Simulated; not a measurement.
# InSbC3: what a guessed cell relaxes into, part 2 of 3

Aim: relax a trial structure of InSbC3 and see where it ends.

DFT PBE, scalar-relativistic, plane waves, PAW. Earlier steps stand in the parts before.

### Step 3. A loose first relaxation

File input.yaml:

```yaml
crystal:
  lattice:
    - [4.53709697, 0.0, 0.0]
    - [0.0, 4.53709697, 0.0]
    - [0.0, 0.0, 4.53709697]
  atoms:
    - { symbol: In, position: [0.0, 0.0, 0.0] }
    - { symbol: Sb, position: [0.5, 0.5, 0.5] }
    - { symbol: C, position: [0.0, 0.5, 0.0] }
    - { symbol: C, position: [0.0, 0.0, 0.5] }
    - { symbol: C, position: [0.5, 0.0, 0.0] }
basis:
  ecutwfc: 420
kpoints:
  mp_grid: { grid: [4, 4, 4] }
hamiltonian:
  xc: pbe
scf:
  occupations: { method: gaussian, width: 0.1 }
  lower_state_search: "off"
output:
  forces: true
  stress: true
  eigenvalues: true
relax:
  adjacent_minimum: "off"
  f_tol: 0.04
  max_steps: 70
  cell: { stress_tol: 0.4 }
```

Launch:

```bash
dft run input.yaml --threads 1 --pin off --max-ram 2560MiB --backend cpu --events-out ev --progress --plain --runs-dir out
```

The log of the run:

```text
Warning: RAYON_NUM_THREADS=1 ignored (pool sized by the plan → 1); use --threads N
Engine: dft, x86_64-unknown-linux-gnu
Pseudopotentials: kind: paw
Pseudopotential: In, paw, valence charge 13, recommended cutoff 420 eV (normal), In.paw
Pseudopotential: Sb, paw, valence charge 15, recommended cutoff 420 eV (normal), Sb.paw
Pseudopotential: C, paw, valence charge 4, recommended cutoff 420 eV (normal), C.paw
Functional definition: PBE
  parameter kappa = 0.804
  parameter beta = 0.06672455060314922
  exchange = pbe_x(kappa = kappa, mu = beta*pi^2/3)
  correlation = pbe_c(beta = beta)
Crystal: 5 atoms, lattice volume = 93.397 Å³
Basis set: ecut = 420 eV, 1839 PW (Γ), exchange–correlation on 64×64×64 points (8 copies of the dense FFT grid, shifted against one another)
Bands: 25, of which v1, the nominal top of the filled ones, is band 20 counted from 1 (19 counted from 0)
Symmetry: 48 space group operations
Space group: Pm-3m (ITA 221), of the structure as read, at distance tolerance 4.5e-5 Å
k-points: 10 of 64
Non-local potential: In, projectors of the file, l = 0: 2, l = 1: 2, l = 2: 2, l = 3: 2
Non-local potential: Sb, projectors of the file, l = 0: 2, l = 1: 2, l = 2: 2, l = 3: 2
Non-local potential: C, projectors of the file, l = 0: 2, l = 1: 2, l = 2: 1
PAW form: soft (Blöchl's): semilocal exchange-correlation on the pseudo side does not see the compensation charge
PAW one-centre angular grid: In, 590 points (default); XC on 64 Gauss nodes
PAW one-centre angular grid: Sb, 590 points (default); XC on 64 Gauss nodes
PAW one-centre angular grid: C, 110 points (default); XC on 64 Gauss nodes
Initial density: superposition of atomic densities (neutral atoms: chi_scale 0, normalization atom), corrected by the library's trained network
Initial wavefunctions: pseudopotential atomic-orbital guess
Functional: x = pbe(κ = 0.804, μ = 0.2195149727645171), c = pbe(β = 0.06672455060314922)
SCF iter   1: F=—  HF=-12819.929346 eV  |F-HF|=—  |Δ(HF+E_count)|=         —  Δρ=4.62e-3  dr2=1.25e-2  ethr=1.77e-3  ⟨swp⟩=6.8  Hψ=1203  notcnv=0
preconditioner: auto → Kerker (q_TF=auto, 2.369 Å⁻¹)  [metal: Δε(μ)=0.078 eV  Ē_g=9.022 eV  σ=0.100 eV  W_gap=0.42  n_scr=18 (ndim 8)  ℏωp=21.0 eV  f_vac=0.000  D(μ)=5.91/eV (n_scr^D=56)]
SCF iter   2: F=—  HF=-12819.926985 eV  |F-HF|=—  |Δ(HF+E_count)|=   2.36e-3  Δρ=2.32e-3  dr2=3.84e-3  ethr=3.12e-5  ⟨swp⟩=1.4  Hψ=389  notcnv=0
SCF iter   3: F=—  HF=-12819.926596 eV  |F-HF|=—  |Δ(HF+E_count)|=   3.90e-4  Δρ=4.01e-4  dr2=1.77e-4  ethr=9.61e-6  ⟨swp⟩=2.2  Hψ=347  notcnv=0
SCF iter   4: F=—  HF=-12819.926583 eV  |F-HF|=—  |Δ(HF+E_count)|=   1.24e-5  Δρ=2.13e-4  dr2=3.66e-5  ethr=4.42e-7  ⟨swp⟩=2.7  Hψ=434  notcnv=0
SCF iter   5: F=—  HF=-12819.926615 eV  |F-HF|=—  |Δ(HF+E_count)|=   3.13e-5  Δρ=4.54e-5  dr2=1.43e-6  ethr=9.15e-8  ⟨swp⟩=2.9  Hψ=486  notcnv=0
SCF iter   6: F=—  HF=-12819.926615 eV  |F-HF|=—  |Δ(HF+E_count)|=   4.59e-8  Δρ=9.69e-6  dr2=1.06e-7  ethr=3.58e-9  ⟨swp⟩=2.0  Hψ=440  notcnv=0
SCF iter   7: F=-12819.926615 eV  HF=-12819.926615 eV  |F-HF|=5.71e-10  |Δ(HF+E_count)|=   9.12e-8  Δρ=3.89e-6  dr2=1.01e-8  ethr=2.50e-10  ⟨swp⟩=4.9  Hψ=904  notcnv=0
SCF 1 converged in 7 iterations: F = -12819.926615 eV  dr2 = 1.01e-8
relax step   1: F+E_penalty+E_count = -12819.92661474 eV  Δ(F+E_penalty+E_count) = +0.000e0 eV  max|allowed force component| = 1.578e-28 eV/Å  Δτ_max = 0.0000 Å  P = -7.824 GPa  Ω = 93.397 Å³  (7 SCF iters, dr2 threshold 1.00e-7 eV, accepted)
Crystal: 5 atoms, lattice volume = 81.161 Å³
Basis set: ecut = 420 eV, 1575 PW (Γ), exchange–correlation on 64×64×64 points (8 copies of the dense FFT grid, shifted against one another)
Initial density: handed on by an earlier stage of this run
Initial wavefunctions: those handed on with the density
iter 1 solved again at ethr=7.16e-4 eV; its pass at ethr=3.10e-3 eV (dr2=2.86e-1 eV) is discarded
SCF iter   1: F=—  HF=-12820.299350 eV  |F-HF|=—  |Δ(HF+E_count)|=         —  Δρ=1.47e-2  dr2=2.93e-1  ethr=7.16e-4  ⟨swp⟩=1.0  Hψ=1428  notcnv=0
preconditioner: auto → Kerker (q_TF=auto, 2.425 Å⁻¹)  [metal: Δε(μ)=0.062 eV  Ē_g=9.466 eV  σ=0.100 eV  W_gap=0.32  n_scr=18 (ndim 8)  ℏωp=22.6 eV  f_vac=0.000  D(μ)=5.42/eV (n_scr^D=56)]
SCF iter   2: F=—  HF=-12820.250817 eV  |F-HF|=—  |Δ(HF+E_count)|=   4.85e-2  Δρ=7.11e-3  dr2=8.06e-2  ethr=7.16e-4  ⟨swp⟩=2.0  Hψ=319  notcnv=0
SCF iter   3: F=—  HF=-12820.233740 eV  |F-HF|=—  |Δ(HF+E_count)|=   1.71e-2  Δρ=1.06e-3  dr2=1.40e-3  ethr=2.01e-4  ⟨swp⟩=2.0  Hψ=355  notcnv=0
SCF iter   4: F=—  HF=-12820.233525 eV  |F-HF|=—  |Δ(HF+E_count)|=   2.15e-4  Δρ=1.68e-4  dr2=6.41e-5  ethr=3.49e-6  ⟨swp⟩=2.0  Hψ=360  notcnv=0
SCF iter   5: F=—  HF=-12820.233504 eV  |F-HF|=—  |Δ(HF+E_count)|=   2.06e-5  Δρ=6.04e-5  dr2=4.25e-6  ethr=1.60e-7  ⟨swp⟩=2.6  Hψ=368  notcnv=0
SCF iter   6: F=-12820.233503 eV  HF=-12820.233503 eV  |F-HF|=1.37e-7  |Δ(HF+E_count)|=   6.11e-7  Δρ=1.82e-5  dr2=3.13e-7  ethr=1.25e-9  ⟨swp⟩=7.8  Hψ=1229  notcnv=0
SCF 2 converged in 6 iterations: F = -12820.233503 eV  dr2 = 3.13e-7
relax step   2: F+E_penalty+E_count = -12820.23350322 eV  Δ(F+E_penalty+E_count) = -3.069e-1 eV  max|allowed force component| = 5.418e-29 eV/Å  Δτ_max = 0.0000 Å  P = +1.426 GPa  Ω = 81.161 Å³  energy of the carried Pulay correction = +1.537e-2 eV  (6 SCF iters, dr2 threshold 5.00e-7 eV, accepted)
Crystal: 5 atoms, lattice volume = 82.833 Å³
Basis set: ecut = 420 eV, 1647 PW (Γ), exchange–correlation on 64×64×64 points (8 copies of the dense FFT grid, shifted against one another)
iter 1 solved again at ethr=2.10e-5 eV; its pass at ethr=3.10e-3 eV (dr2=8.41e-3 eV) is discarded
SCF iter   1: F=—  HF=-12820.238593 eV  |F-HF|=—  |Δ(HF+E_count)|=         —  Δρ=2.42e-3  dr2=8.41e-3  ethr=2.10e-5  ⟨swp⟩=1.0  Hψ=1376  notcnv=0
preconditioner: auto → Resta (q_TF=auto, 2.417 Å⁻¹)  ε∞=6.6  [insulator: Δε(μ)=0.122 eV  Ē_g=9.460 eV  σ=0.100 eV  W_gap=0.57  n_scr=18 (ndim 8)  ℏωp=22.3 eV  f_vac=0.000  D(μ)=4.91/eV (n_scr^D=56)  ε∞_Penn≈6.6]
SCF iter   2: F=—  HF=-12820.237111 eV  |F-HF|=—  |Δ(HF+E_count)|=   1.48e-3  Δρ=1.04e-3  dr2=1.80e-3  ethr=2.10e-5  ⟨swp⟩=2.0  Hψ=264  notcnv=0
SCF iter   3: F=—  HF=-12820.236735 eV  |F-HF|=—  |Δ(HF+E_count)|=   3.76e-4  Δρ=1.43e-4  dr2=1.63e-5  ethr=4.50e-6  ⟨swp⟩=2.0  Hψ=307  notcnv=0
SCF iter   4: F=—  HF=-12820.236731 eV  |F-HF|=—  |Δ(HF+E_count)|=   3.75e-6  Δρ=2.21e-5  dr2=5.06e-7  ethr=4.08e-8  ⟨swp⟩=2.1  Hψ=353  notcnv=0
iter 5 did not close the SCF: its close was put off for the readings that it lacked (scf_convergence_deferred on its scf_iter line)
SCF iter   5: F=-12820.236731 eV  HF=-12820.236731 eV  |F-HF|=3.74e-9  |Δ(HF+E_count)|=   2.07e-8  Δρ=5.45e-6  dr2=2.15e-8  ethr=1.26e-9  ⟨swp⟩=2.2  Hψ=382  notcnv=0
SCF iter   6: F=-12820.236731 eV  HF=-12820.236731 eV  |F-HF|=6.93e-10  |Δ(HF+E_count)|=   1.02e-8  Δρ=1.09e-6  dr2=8.51e-10  ethr=5.37e-11  ⟨swp⟩=2.0  Hψ=722  notcnv=0
SCF 3 converged in 6 iterations: F = -12820.236731 eV  dr2 = 8.51e-10
relax step   3: F+E_penalty+E_count = -12820.23673102 eV  Δ(F+E_penalty+E_count) = -3.228e-3 eV  max|allowed force component| = 9.479e-29 eV/Å  Δτ_max = 0.0000 Å  P = -0.342 GPa  Ω = 82.833 Å³  energy of the carried Pulay correction = +1.314e-2 eV  (6 SCF iters, dr2 threshold 5.00e-7 eV, accepted)
Basis set: ecut = 420 eV, 1647 PW (Γ), exchange–correlation on 60×60×60 points (8 copies of the dense FFT grid, shifted against one another)
Initial wavefunctions: pseudopotential atomic-orbital guess (no wavefunctions were taken with the density)
iter 1 solved again at ethr=8.32e-8 eV; its pass at ethr=3.10e-3 eV (dr2=3.33e-5 eV) is discarded
SCF iter   1: F=—  HF=-12820.227741 eV  |F-HF|=—  |Δ(HF+E_count)|=         —  Δρ=2.92e-4  dr2=1.26e-5  ethr=8.32e-8  ⟨swp⟩=3.0  Hψ=1841  notcnv=0
preconditioner: auto → Resta (q_TF=auto, 2.417 Å⁻¹)  ε∞=6.6  [insulator: Δε(μ)=0.115 eV  Ē_g=9.449 eV  σ=0.100 eV  W_gap=0.55  n_scr=18 (ndim 8)  ℏωp=22.3 eV  f_vac=0.000  D(μ)=5.01/eV (n_scr^D=56)  ε∞_Penn≈6.6]
SCF iter   2: F=—  HF=-12820.227869 eV  |F-HF|=—  |Δ(HF+E_count)|=   1.28e-4  Δρ=1.50e-4  dr2=2.81e-6  ethr=3.14e-8  ⟨swp⟩=2.3  Hψ=378  notcnv=0
SCF iter   3: F=—  HF=-12820.227885 eV  |F-HF|=—  |Δ(HF+E_count)|=   1.61e-5  Δρ=2.35e-5  dr2=9.06e-8  ethr=7.03e-9  ⟨swp⟩=2.0  Hψ=349  notcnv=0
iter 4 did not close the SCF: its close was put off for the readings that it lacked (scf_convergence_deferred on its scf_iter line)
SCF iter   4: F=-12820.227885 eV  HF=-12820.227885 eV  |F-HF|=4.22e-10  |Δ(HF+E_count)|=   2.16e-7  Δρ=1.71e-6  dr2=1.47e-9  ethr=2.26e-10  ⟨swp⟩=2.0  Hψ=354  notcnv=0
iter 5 did not close the SCF: its close was put off for the readings that it lacked (scf_convergence_deferred on its scf_iter line)
SCF iter   5: F=-12820.227885 eV  HF=-12820.227885 eV  |F-HF|=5.46e-12  |Δ(HF+E_count)|=  1.02e-10  Δρ=2.89e-7  dr2=3.82e-11  ethr=3.67e-12  ⟨swp⟩=2.0  Hψ=396  notcnv=0
SCF iter   6: F=-12820.227885 eV  HF=-12820.227885 eV  |F-HF|=3.64e-12  |Δ(HF+E_count)|=  3.64e-12  Δρ=4.59e-8  dr2=1.53e-12  ethr=1.00e-12  ⟨swp⟩=2.0  Hψ=675  notcnv=0
SCF 4 converged in 6 iterations: F = -12820.227885 eV  dr2 = 1.53e-12
relax step   4: F+E_penalty+E_count = -12820.22788517 eV  Δ(F+E_penalty+E_count) = +8.846e-3 eV  max|allowed force component| = 5.748e-29 eV/Å  Δτ_max = 0.0000 Å  P = -0.476 GPa  Ω = 82.833 Å³  stress off target by 4.76e-1 GPa  SCF on the basis re-selected at this cell (its energy is not comparable with the rows above)  (6 SCF iters)
basis re-selected at this cell: Δ(F+E_penalty+E_count) = +8.846e-3 eV, ΔP = -0.134 GPa vs the last step (what re-selecting the basis moved, of the pressure what is left beyond the Pulay correction that the steps carried, after the strain that the cell walked since its last selection, with what the two solves' SCF thresholds leave and, on support functions, any second-order correction that the steps lacked; it is no measure of the basis error at this ecutwfc). The dense FFT grid was sized anew with the basis: this SCF ran on 30×30×30 points, the steps before it on 32×32×32, so part of this shift can come from that change (see relax.cell in the input reference). This SCF's stress stands 4.76e-1 GPa from its target on what of the cell is left free (relax.cell.stress_tol is 4.00e-1 GPa) and its largest allowed force component is 5.75e-29 eV/Å (relax.f_tol is 4.00e-2 eV/Å): not within both, so this SCF does not close the relaxation
Crystal: 5 atoms, lattice volume = 82.375 Å³
Basis set: ecut = 420 eV, 1575 PW (Γ), exchange–correlation on 60×60×60 points (8 copies of the dense FFT grid, shifted against one another)
iter 1 solved again at ethr=1.33e-6 eV; its pass at ethr=3.10e-3 eV (dr2=5.30e-4 eV) is discarded
SCF iter   1: F=—  HF=-12820.229198 eV  |F-HF|=—  |Δ(HF+E_count)|=         —  Δρ=6.47e-4  dr2=5.87e-4  ethr=1.33e-6  ⟨swp⟩=2.0  Hψ=1332  notcnv=0
preconditioner: auto → Resta (q_TF=auto, 2.419 Å⁻¹)  ε∞=6.6  [insulator: Δε(μ)=0.109 eV  Ē_g=9.467 eV  σ=0.100 eV  W_gap=0.52  n_scr=18 (ndim 8)  ℏωp=22.4 eV  f_vac=0.000  D(μ)=4.97/eV (n_scr^D=56)  ε∞_Penn≈6.6]
SCF iter   2: F=—  HF=-12820.229093 eV  |F-HF|=—  |Δ(HF+E_count)|=   1.05e-4  Δρ=2.71e-4  dr2=1.20e-4  ethr=1.33e-6  ⟨swp⟩=2.0  Hψ=268  notcnv=0
SCF iter   3: F=—  HF=-12820.229167 eV  |F-HF|=—  |Δ(HF+E_count)|=   7.44e-5  Δρ=3.68e-5  dr2=1.57e-6  ethr=3.00e-7  ⟨swp⟩=2.0  Hψ=295  notcnv=0
iter 4 did not close the SCF: its close was put off for the readings that it lacked (scf_convergence_deferred on its scf_iter line)
SCF iter   4: F=-12820.229167 eV  HF=-12820.229167 eV  |F-HF|=1.85e-8  |Δ(HF+E_count)|=   3.98e-8  Δρ=7.78e-6  dr2=3.54e-8  ethr=3.92e-9  ⟨swp⟩=2.1  Hψ=348  notcnv=0
iter 5 did not close the SCF: its close was put off for the readings that it lacked (scf_convergence_deferred on its scf_iter line)
SCF iter   5: F=-12820.229167 eV  HF=-12820.229167 eV  |F-HF|=4.67e-10  |Δ(HF+E_count)|=   3.36e-9  Δρ=1.62e-6  dr2=1.73e-9  ethr=8.86e-11  ⟨swp⟩=2.0  Hψ=397  notcnv=0
SCF iter   6: F=-12820.229167 eV  HF=-12820.229167 eV  |F-HF|=7.28e-12  |Δ(HF+E_count)|=  9.60e-10  Δρ=4.04e-7  dr2=1.32e-10  ethr=4.33e-12  ⟨swp⟩=1.0  Hψ=664  notcnv=0
SCF 5 converged in 6 iterations: F = -12820.229167 eV  dr2 = 1.32e-10
relax step   5: F+E_penalty+E_count = -12820.22916745 eV  Δ(F+E_penalty+E_count) = -1.282e-3 eV  max|allowed force component| = 1.028e-29 eV/Å  Δτ_max = 0.0000 Å  P = -0.015 GPa  Ω = 82.375 Å³  energy of the carried Pulay correction = +5.775e-4 eV  (6 SCF iters, dr2 threshold 5.00e-7 eV, accepted)
iter 1 solved again at ethr=3.84e-8 eV; its pass at ethr=3.10e-3 eV (dr2=1.53e-5 eV) is discarded
SCF iter   1: F=—  HF=-12820.228583 eV  |F-HF|=—  |Δ(HF+E_count)|=         —  Δρ=1.54e-5  dr2=3.76e-8  ethr=3.84e-8  ⟨swp⟩=3.2  Hψ=1874  notcnv=0
preconditioner: auto → Resta (q_TF=auto, 2.419 Å⁻¹)  ε∞=6.6  [insulator: Δε(μ)=0.110 eV  Ē_g=9.470 eV  σ=0.100 eV  W_gap=0.53  n_scr=18 (ndim 8)  ℏωp=22.4 eV  f_vac=0.000  D(μ)=4.94/eV (n_scr^D=56)  ε∞_Penn≈6.6]
SCF iter   2: F=—  HF=-12820.228685 eV  |F-HF|=—  |Δ(HF+E_count)|=   1.02e-4  Δρ=7.40e-6  dr2=6.35e-9  ethr=9.41e-11  ⟨swp⟩=2.4  Hψ=457  notcnv=0
iter 3 did not close the SCF: its close was put off for the readings that it lacked (scf_convergence_deferred on its scf_iter line)
SCF iter   3: F=-12820.228685 eV  HF=-12820.228685 eV  |F-HF|=2.01e-9  |Δ(HF+E_count)|=   2.48e-8  Δρ=2.10e-6  dr2=5.69e-10  ethr=1.59e-11  ⟨swp⟩=2.0  Hψ=354  notcnv=0
iter 4 did not close the SCF: its close was put off for the readings that it lacked (scf_convergence_deferred on its scf_iter line)
SCF iter   4: F=-12820.228685 eV  HF=-12820.228685 eV  |F-HF|=0.00e0  |Δ(HF+E_count)|=   2.08e-9  Δρ=1.81e-7  dr2=1.05e-11  ethr=1.42e-12  ⟨swp⟩=2.0  Hψ=354  notcnv=0
iter 5 did not close the SCF: its close was put off for the readings that it lacked (scf_convergence_deferred on its scf_iter line)
SCF iter   5: F=-12820.228685 eV  HF=-12820.228685 eV  |F-HF|=3.64e-12  |Δ(HF+E_count)|=  3.64e-12  Δρ=3.35e-8  dr2=7.59e-13  ethr=1.00e-12  ⟨swp⟩=1.0  Hψ=250  notcnv=0
iter 6 did not close the SCF: its close was put off for the readings that it lacked (scf_convergence_deferred on its scf_iter line)
SCF iter   6: F=-12820.228685 eV  HF=-12820.228685 eV  |F-HF|=1.82e-12  |Δ(HF+E_count)|=  1.82e-12  Δρ=9.53e-9  dr2=8.22e-14  ethr=1.00e-12  ⟨swp⟩=1.0  Hψ=250  notcnv=0
SCF iter   7: F=-12820.228685 eV  HF=-12820.228685 eV  |F-HF|=0.00e0  |Δ(HF+E_count)|=  1.82e-12  Δρ=1.81e-9  dr2=1.80e-15  ethr=1.00e-12  ⟨swp⟩=1.5  Hψ=553  notcnv=0
SCF 6 converged in 7 iterations: F = -12820.228685 eV  dr2 = 1.80e-15
relax step   6: F+E_penalty+E_count = -12820.22868537 eV  Δ(F+E_penalty+E_count) = +4.821e-4 eV  max|allowed force component| = 2.406e-29 eV/Å  Δτ_max = 0.0000 Å  P = -0.017 GPa  Ω = 82.375 Å³  stress off target by 1.71e-2 GPa  SCF on the basis re-selected at this cell (its energy is not comparable with the rows above)  (7 SCF iters)
basis re-selected at this cell: Δ(F+E_penalty+E_count) = +4.821e-4 eV, ΔP = -0.002 GPa vs the last step (what re-selecting the basis moved, of the pressure what is left beyond the Pulay correction that the steps carried, after the strain that the cell walked since its last selection, with what the two solves' SCF thresholds leave and, on support functions, any second-order correction that the steps lacked; it is no measure of the basis error at this ecutwfc). This SCF's stress stands 1.71e-2 GPa from its target on what of the cell is left free (relax.cell.stress_tol is 4.00e-1 GPa) and its largest allowed force component is 2.41e-29 eV/Å (relax.f_tol is 4.00e-2 eV/Å): within both
SCF converged after 7 iterations
Free energy (F): -12820.228685 eV
Harris-Foulkes:  -12820.228685 eV  (|F-HF|=0.00e0)
Internal energy: -12820.204009 eV  (E = F + TS)
E sigma→0 (E₀):  -12820.216347 eV
Entropy (-TS):   -0.024677 eV (-4.935 meV/atom)
Fermi energy:    8.552174 eV
--- Per-component energies (eV) ---
  E_band       = -193.639769
  E_kinetic    = 685.053735
  E_local      = -2931.945658  (includes V_loc(G=0)·N_el)
  E_nonlocal   = 814.337777
  E_hartree    = 1205.932210
  E_xc         = -488.180780
  E_vxc        = -361.302884  (∫ρ·V_xc dr)
  E_paw        = -9023.662530  (= ΣΔE_a)
  E_vpaw       = -811.647189  (= ΣTr[D̂ρ^β])
  E_aug_tail   = 0.000030  (compensation charges beyond the density's cutoff)
  E_ewald      = -3081.738793
  E_smearing   = -0.024677  (= −TS)
  E_closure    = 0.000000  (closes the sum)
  Σ components = -12820.228685   (vs F -12820.228685, Δ=0.00e0)
--- Forces (eV/Å), atoms counted from 1 ---
  atom   1  In    -0.00000000    -0.00000000    -0.00000000
  atom   2  Sb     0.00000000    -0.00000000     0.00000000
  atom   3  C      0.00000000     0.00000000    -0.00000000
  atom   4  C      0.00000000     0.00000000    -0.00000000
  atom   5  C     -0.00000000    -0.00000000     0.00000000
  max |Σ_I F_I| component: 2.69e-29 eV/Å
--- Stress (GPa, compression-positive) ---
       -0.017122       0.000000      -0.000000
        0.000000      -0.017122       0.000000
       -0.000000       0.000000      -0.017122
  P = ⅓ Tr σ = -0.0171 GPa (-0.171 kbar)
--- Band table (eV; the first three rows and the last of 10) ---
  k-point 0: bands = ["-20.8675", "-20.8675", "-20.8644", "-20.8644", "-20.8644", "-6.0034", "-6.0034", "-5.1826", "-5.1826", "-5.1826", "-4.4436", "1.2353", "1.4606", "1.4606", "4.1520", "4.1520", "4.1520", "8.1734", "8.1734", "8.1734", "8.7225", "8.7225", "8.7225", "12.4401", "12.4401"]
  k-point 1: bands = ["-20.8675", "-20.8659", "-20.8649", "-20.8649", "-20.8644", "-6.0004", "-5.9165", "-5.2020", "-5.2020", "-5.1821", "-4.0194", "-0.4619", "1.2577", "1.5054", "4.5309", "4.5309", "6.0712", "7.6547", "7.7017", "7.7017", "8.2998", "8.7528", "8.7528", "11.1924", "11.8559"]
  k-point 2: bands = ["-20.8674", "-20.8654", "-20.8654", "-20.8644", "-20.8643", "-5.9974", "-5.8349", "-5.2211", "-5.2211", "-5.1816", "-2.9262", "-2.3682", "1.2111", "1.5523", "5.1178", "5.1178", "6.7839", "6.8941", "6.8941", "7.9368", "8.8401", "8.9734", "8.9734", "9.2282", "11.3616"]
  k-point 9: bands = ["-20.8664", "-20.8664", "-20.8664", "-20.8625", "-20.8625", "-5.6603", "-5.6603", "-5.2655", "-5.2655", "-5.2655", "-1.0695", "-1.0695", "-1.0695", "0.3179", "1.0273", "4.4921", "4.4921", "4.4921", "10.1975", "10.1975", "10.1975", "10.4115", "10.4115", "12.7782", "12.7782"]
--- Relaxed structure (4 steps of the walk, 4 accepted, 2 SCFs on fresh bases) ---
  F+E_penalty+E_count = -12820.22868537 eV   max|allowed force component| = 2.406e-29 eV/Å   (the final SCF, on the basis selected at the relaxed cell)
  cell:  # Å, volume = 82.3754 Å³
    - [4.351101599843013, -2.0663623361654717e-33, -1.5407439555097887e-33]
    - [5.015442563508426e-34, 4.351101599843013, 2.5679065925163143e-34]
    - [-1.5407439555097887e-33, 2.5679065925163143e-34, 4.351101599843013]
  atoms:
    - { symbol: In, position: [1.9809303466762682e-35, -1.9013393953720316e-36, -2.653031714388386e-36] }
    - { symbol: Sb, position: [0.5, 0.5, 0.5] }
    - { symbol: C, position: [1.27345522288788e-35, 0.5, 1.7686878095793937e-36] }
    - { symbol: C, position: [1.2734552228824115e-35, 1.291142100971282e-35, 0.5] }
    - { symbol: C, position: [0.5, -1.2380814667305109e-36, 2.6530317143446375e-36] }
```

Wall time 19 s (1 thread of Intel Xeon Platinum 8259CL at 2.50GHz (Skylake/Cascade Lake), shared host); peak memory 0.38 GiB.

The steps of the relaxation:

```csv
step,energy from step 1 (eV/cell),largest force component (eV/Å),pressure (GPa),volume (Å³)
1,0.0000,0.0000,-7.82,93.40
2,-0.3069,0.0000,1.43,81.16
3,-0.3101,0.0000,-0.34,82.83
4,-0.3013,0.0000,-0.48,82.83
5,-0.3026,0.0000,-0.02,82.38
6,-0.3021,0.0000,-0.02,82.38
```

Step 1 is the start. Steps 4, 6 each repeat the geometry before them on a plane-wave basis chosen anew, so the energy can jump there without any move.

|  | before | after | change |
| --- | --- | --- | --- |
| a (Å) | 4.537 | 4.351 | -4.1 % |
| b (Å) | 4.537 | 4.351 | -4.1 % |
| c (Å) | 4.537 | 4.351 | -4.1 % |
| volume (Å³/atom) | 18.68 | 16.48 | -11.8 % |
| shortest distance (Å) | 2.269 | 2.176 | -4.1 % |
| space group (0.01 Å) | Pm-3m | Pm-3m | same |

Forces and stress were held to the start's 48 operations: a distortion of lower symmetry was not tested.

[end of part 2 of 3]
